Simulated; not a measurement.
# Al2SiH6O: geometry optimisation

Method: RKS PBE-D4/def2-SVP; program: unnamed code.

## 1. Where the work starts

SMILES `[OH][AlH][SiH2][AlH2]`, 10 atoms, charge 0, spin multiplicity 1.

Atoms are counted from 1 here; the program's logs count them from 0.

Bond lengths: O1–Al2 1.827 Å, O1–Al4 1.990 Å, O1–H5 0.976 Å, Al2–Si3 2.430 Å, Al2–H6 1.606 Å, Si3–Al4 2.500 Å, Si3–H7 1.511 Å, Si3–H8 1.511 Å, Al4–H9 1.608 Å, Al4–H10 1.608 Å. Angles: Al2–O1–Al4 107.0°, Al2–O1–H5 129.3°, Al4–O1–H5 123.7°, O1–Al2–Si3 90.8°, O1–Al2–H6 110.6°, Si3–Al2–H6 158.6°, Al2–Si3–Al4 77.0°, Al2–Si3–H7 109.4°, Al2–Si3–H8 109.8°, Al4–Si3–H7 122.9°, Al4–Si3–H8 123.2°, H7–Si3–H8 108.1°, O1–Al4–Si3 85.1°, O1–Al4–H9 104.9°, O1–Al4–H10 104.9°, Si3–Al4–H9 116.0°, Si3–Al4–H10 116.1°, H9–Al4–H10 121.2°.

Geometry (Å):

| atom | x (Å) | y (Å) | z (Å) |
| --- | --- | --- | --- |
| O1 | -1.0458 | -0.8794 | 0.3740 |
| Al2 | -1.3774 | 0.8421 | -0.1403 |
| Si3 | 0.9971 | 1.2355 | -0.4750 |
| Al4 | 0.9234 | -1.1498 | 0.2705 |
| H5 | -1.6732 | -1.5737 | 0.6502 |
| H6 | -2.9530 | 1.1515 | -0.0992 |
| H7 | 1.4518 | 2.3615 | 0.4238 |
| H8 | 1.2498 | 1.6464 | -1.9064 |
| H9 | 1.1283 | -2.2541 | -0.8804 |
| H10 | 1.3821 | -1.4311 | 1.7858 |

## 2. Relaxation

input.yaml reads:

```yaml
crystal:
  periodic: [false, false, false]
  atoms:
    - { symbol: O, position_ang: [-1.045825, -0.879433, 0.373958] }
    - { symbol: Al, position_ang: [-1.377446, 0.842078, -0.14032] }
    - { symbol: Si, position_ang: [0.997068, 1.235466, -0.475006] }
    - { symbol: Al, position_ang: [0.923417, -1.149842, 0.270459] }
    - { symbol: H, position_ang: [-1.673218, -1.57367, 0.65018] }
    - { symbol: H, position_ang: [-2.952999, 1.151483, -0.099216] }
    - { symbol: H, position_ang: [1.451845, 2.36154, 0.423783] }
    - { symbol: H, position_ang: [1.249787, 1.646429, -1.906422] }
    - { symbol: H, position_ang: [1.128295, -2.254063, -0.88045] }
    - { symbol: H, position_ang: [1.382074, -1.431089, 1.785833] }
basis:
  gaussian: { orbitals: def2-SVP }
hamiltonian:
  xc: pbe
  dispersion: d4
output:
  forces: true
relax:
  f_tol: 0.003
  max_steps: 120
```

The run is started by

```
$ dft run input.yaml --threads 1 --pin off --max-ram 2560MiB --backend cpu --events-out ev --progress --plain --runs-dir out
```

**Question.** How long does this run take on 1 thread of Arm Neoverse V2, shared host, and how much memory does it need?

About 12 s, with a peak of 0.13 GiB.
